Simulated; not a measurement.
# BeGaSi: the cost of one run

Computed with an electronic-structure code (DFT PBE, scalar-relativistic, plane waves, PAW, unless a step's input says otherwise).

3 further runs of the same task are left out: 1 that didn't finish, 2 set aside as unsound or not needed.

### Step 1. The structure to begin with

The structure is hexagonal, space group P-6m2 (No. 187). The conventional cell has a = 4.214 Å, b = 4.214 Å, c = 4.723 Å, α = 90.00°, β = 90.00°, γ = 120.00°. Sr (site symmetry -6m2) is surrounded by 6 Ga at 3.39 Å and 6 Si at 3.39 Å. Ga (site symmetry -6m2) has 3 Si at 2.43 Å as nearest neighbours. Si (site symmetry -6m2) has 3 Ga at 2.43 Å and 6 Sr at 3.39 Å as nearest neighbours.

As a file:

```cif
data_structure
_symmetry_space_group_name_H-M 'P 1'
_symmetry_Int_Tables_number 1
_cell_length_a 4.2135
_cell_length_b 4.2135
_cell_length_c 4.7226
_cell_angle_alpha 90.000
_cell_angle_beta 90.000
_cell_angle_gamma 120.000
_cell_volume 72.61
loop_
_atom_site_label
_atom_site_type_symbol
_atom_site_fract_x
_atom_site_fract_y
_atom_site_fract_z
_atom_site_occupancy
Sr1 Sr 0.00000 0.00000 0.00000 1
Ga1 Ga 0.33333 0.66667 0.50000 1
Si1 Si 0.66667 0.33333 0.50000 1
```

It goes back to an entry of the Materials Project, which need not be the stable form.

It is the result of an earlier relaxation at this level (volume 24.20 Å³/atom; gap on the mesh: none (metal)).

### Step 2. Sr → Be: the starting cell

The start of BeGaSi: fractional positions of relaxed SrGaSi, cell scaled by 0.839, a guess from tabulated radii.

### Step 3. Quick check of gap, pressure and forces (BeGaSi)

Input file input.yaml:

```yaml
crystal:
  lattice:
    - [3.5358691922, 0.0, 0.0]
    - [-1.7679345961, 3.0621525449, 0.0]
    - [0.0, 0.0, 3.9630761169]
  atoms:
    - { symbol: Be, position: [0.0, 0.0, 0.0] }
    - { symbol: Ga, position: [0.3333333333, 0.6666666667, 0.5] }
    - { symbol: Si, position: [0.6666666667, 0.3333333333, 0.5] }
basis:
  ecutwfc: 420
kpoints:
  mp_grid: { grid: [6, 6, 4] }
hamiltonian:
  xc: pbe
scf:
  occupations: { method: gaussian, width: 0.1 }
output:
  forces: true
  stress: true
  eigenvalues: true
```

Run with:

```sh
dft run input.yaml --threads 1 --pin off --max-ram 1331MiB --backend cpu --events-out ev --progress --plain --runs-dir out
```

What time and memory should one allow on 1 thread of an Arm CPU, shared host?

About 1.7 s, with a peak of 0.29 GiB.
